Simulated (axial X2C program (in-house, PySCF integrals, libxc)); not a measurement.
# TeC⁺: EOM-EA-CCSD levels

Wanted for TeC⁺: EOM-EA-CCSD levels, at the two-component level.

Method: two-component X2C with atomic mean-field terms, Te dyall-acv3z, C dyall-av3z; program: an in-house X2C program for linear molecules on PySCF integrals.

All values are calculated.

### Step 1. Input

The input, task.json:

```json
{
 "zs": [
  52,
  6
 ],
 "q": 1,
 "bas": [
  "dyall-acv3z",
  "dyall-av3z"
 ],
 "r0": 1.95,
 "eom": "ea",
 "thr": -2.0,
 "nmax": 92,
 "grid": [
  1,
  0.96,
  1.045,
  0.92,
  1.09,
  1.15
 ]
}
```

Keys: zs atomic numbers; q charge; bas basis sets; r0 starting distance in Å; eom kind of EOM run; thr threshold in hartree for freezing inner shells (an s shell follows its p shell); nmax most natural virtual spinors; grid distances as factors.

Run with:

```
$ python soeom.py task.json out
```

Nuclei are Gaussian, cores are contracted, and the Gaunt term is on.

### Step 2. EOM-EA-CCSD at 1.844 Å

Reference: the closed shell TeC²⁺; 18 electrons correlated, 84 virtual spinors; roots sought by Ω: 1/2: 5, 3/2: 4, 5/2: 2, 7/2: 1.

Output:

```text
two-component X2C + atomic mean field  HF
basis functions 198  fitting functions 998  grid points 5077
iter        total energy     max residual
   1      -6824.817473622     3.98e-01
   2      -6824.842078827     8.29e-03
   3      -6824.843681833     1.66e-02
   4      -6824.844770932     1.21e-02
   5      -6824.846004636     5.89e-03
   6      -6824.846888286     6.26e-03
   7      -6824.847357297     5.78e-03
   8      -6824.847453648     1.11e-03
   9      -6824.847475090     6.71e-04
  10      -6824.847483298     5.99e-04
  11      -6824.847486355     2.47e-04
  12      -6824.847488472     2.06e-04
  13      -6824.847488938     1.32e-04
  14      -6824.847489019     2.85e-05
  15      -6824.847489030     1.03e-05
  16      -6824.847489032     6.92e-06
  17      -6824.847489032     1.16e-06
converged
one-electron -9504.06933568  Coulomb 2772.95088063  exact exchange -179.21840753  xc functional 0.00000000  nuclear repulsion 89.53540662  atomic mean-field constant -4.04603308
correlated 18  virtual 300  natural virtual 84  E(MP2) -0.731298351  MP2 remainder -0.176155842
iter   CCSD correlation   residual
   1     -0.521834763   2.20e-01
   2     -0.541357228   1.35e-01
   3     -0.554748012   9.09e-02
   4     -0.556472429   5.54e-02
   5     -0.559194567   3.83e-02
   6     -0.560447203   2.50e-02
   7     -0.560664455   1.92e-02
   8     -0.561215400   1.50e-02
   9     -0.561040758   1.11e-02
  10     -0.561306702   6.79e-03
  11     -0.561262818   4.01e-03
  12     -0.561288343   2.28e-03
  13     -0.561247653   1.26e-03
  14     -0.561256450   7.28e-04
  15     -0.561259332   3.93e-04
  16     -0.561263177   1.81e-04
  17     -0.561263534   9.58e-05
  18     -0.561261956   5.01e-05
  19     -0.561260435   2.66e-05
  20     -0.561259577   1.30e-05
  21     -0.561259245   5.23e-06
  22     -0.561259350   2.32e-06
  23     -0.561259317   1.44e-06
  24     -0.561259327   8.49e-07
(T) -0.026858255  T1 0.1523  D1 0.4415  max T2 0.223
EOM-EA-CCSD roots
2*Omega      energy/Eh   energy/eV  one-particle weight
    1      -0.66325213    -18.0480      0.890
    1      -0.53997061    -14.6933      0.819
    1      -0.51785366    -14.0915      0.219
    1      -0.47145237    -12.8289      0.002
    1      -0.43505623    -11.8385      0.013
    3      -0.53499764    -14.5580      0.871
    3      -0.51050501    -13.8915      0.180
    3      -0.45309087    -12.3292      0.004
    3      -0.41010917    -11.1596      0.014
    5      -0.42955807    -11.6889      0.000
    5      -0.40863316    -11.1195      0.001
    7      -0.41553760    -11.3074      0.001
```

T1 in the output is the amplitude norm over the root of the electron number; divide by √2 for the Lee–Taylor value.

| Ω | binding energy (eV) | above lowest (cm⁻¹) | spinor | weight |
| --- | --- | --- | --- | --- |
| 1/2 | 18.048 | 0 | 34% Te pπ, 22% C pσ, 21% C pπ | 0.89 |
| 1/2 | 14.693 | 27060 | 37% Te pπ, 37% C pπ, 12% Te dπ | 0.82 |
| 3/2 | 14.558 | 28150 | 46% C pπ, 29% Te pπ, 13% Te dπ | 0.87 |

It took 27 s on 1 thread of Arm Neoverse V2, shared host; peak memory 1 GiB.

### Step 3. EOM-EA-CCSD at 1.770 Å

| Ω | binding energy (eV) | above lowest (cm⁻¹) | spinor | weight |
| --- | --- | --- | --- | --- |
| 1/2 | 18.235 | 0 | 31% C pσ, 25% Te pπ, 18% C pπ | 0.89 |
| 1/2 | 14.595 | 29370 | 36% C pπ, 35% Te pπ, 13% Te dπ | 0.85 |
| 3/2 | 14.428 | 30710 | 39% C pπ, 33% Te pπ, 14% Te dπ | 0.89 |

Wall time 31 s (1 thread of Arm Neoverse V2, shared host); peak memory 1.1 GiB.

### Step 4. EOM-EA-CCSD at 1.927 Å

| Ω | binding energy (eV) | above lowest (cm⁻¹) | spinor | weight |
| --- | --- | --- | --- | --- |
| 1/2 | 17.847 | 0 | 45% Te pπ, 23% C pπ, 13% C pσ | 0.89 |
| 1/2 | 14.797 | 24610 | 41% Te pπ, 36% C pπ, 10% Te dπ | 0.81 |
| 3/2 | 14.668 | 25650 | 53% C pπ, 24% Te pπ, 12% Te dπ | 0.82 |

It took 27 s on 1 thread of Arm Neoverse V2, shared host; peak memory 1.1 GiB.

### Step 5. EOM-EA-CCSD at 1.696 Å

| Ω | binding energy (eV) | above lowest (cm⁻¹) | spinor | weight |
| --- | --- | --- | --- | --- |
| 1/2 | 18.421 | 0 | 40% C pσ, 16% Te pπ, 14% C pπ | 0.89 |
| 1/2 | 14.457 | 31970 | 35% C pπ, 34% Te pπ, 15% Te dπ | 0.88 |
| 3/2 | 14.265 | 33520 | 37% Te pπ, 32% C pπ, 15% Te dπ | 0.91 |

It took 27 s on 1 thread of Arm Neoverse V2, shared host; peak memory 1.1 GiB.

### Step 6. EOM-EA-CCSD at 2.010 Å

| Ω | binding energy (eV) | above lowest (cm⁻¹) | spinor | weight |
| --- | --- | --- | --- | --- |
| 1/2 | 17.652 | 0 | 54% Te pπ, 23% C pπ, 8% C pσ | 0.89 |
| 1/2 | 14.891 | 22270 | 43% Te pπ, 37% C pπ, 8% Te dπ | 0.82 |
| 3/2 | 14.791 | 23070 | 60% C pπ, 21% Te pπ, 10% Te dπ | 0.79 |

Wall time 34 s (1 thread of Arm Neoverse V2, shared host); peak memory 1.1 GiB.

### Step 7. Curves of the states

Energies in eV from the lowest point of the lowest state; states are followed by energy order within each Ω.

| R (Å) | (1)Ω=1/2 | (2)Ω=1/2 | (1)Ω=3/2 |
| --- | --- | --- | --- |
| 1.696 | 0.5050 | 4.4691 | 4.6615 |
| 1.770 | 0.1375 | 3.7784 | 3.9451 |
| 1.844 | 0.0000 | 3.3547 | 3.4900 |
| 1.927 | 0.0249 | 3.0755 | 3.2045 |
| 2.010 | 0.1722 | 2.9328 | 3.0329 |

### Step 8. Summary of results

| quantity | value |
| --- | --- |
| lowest root at 1.844 Å | Ω = 1/2, 18.048 eV |
| next root | Ω = 1/2, about 27060 cm⁻¹ higher |
| T1 of the reference | 0.108 |

The added electron is bound by 18.05 eV in a spinor of 34% Te pπ, 22% C pσ, 21% C pπ. Errors of 0.1 to 0.3 eV are usual at this size, and roots led by higher excitations are left out, so the list is incomplete, and low states of that kind can be missing. The reference has multireference character, which lowers the reliability.
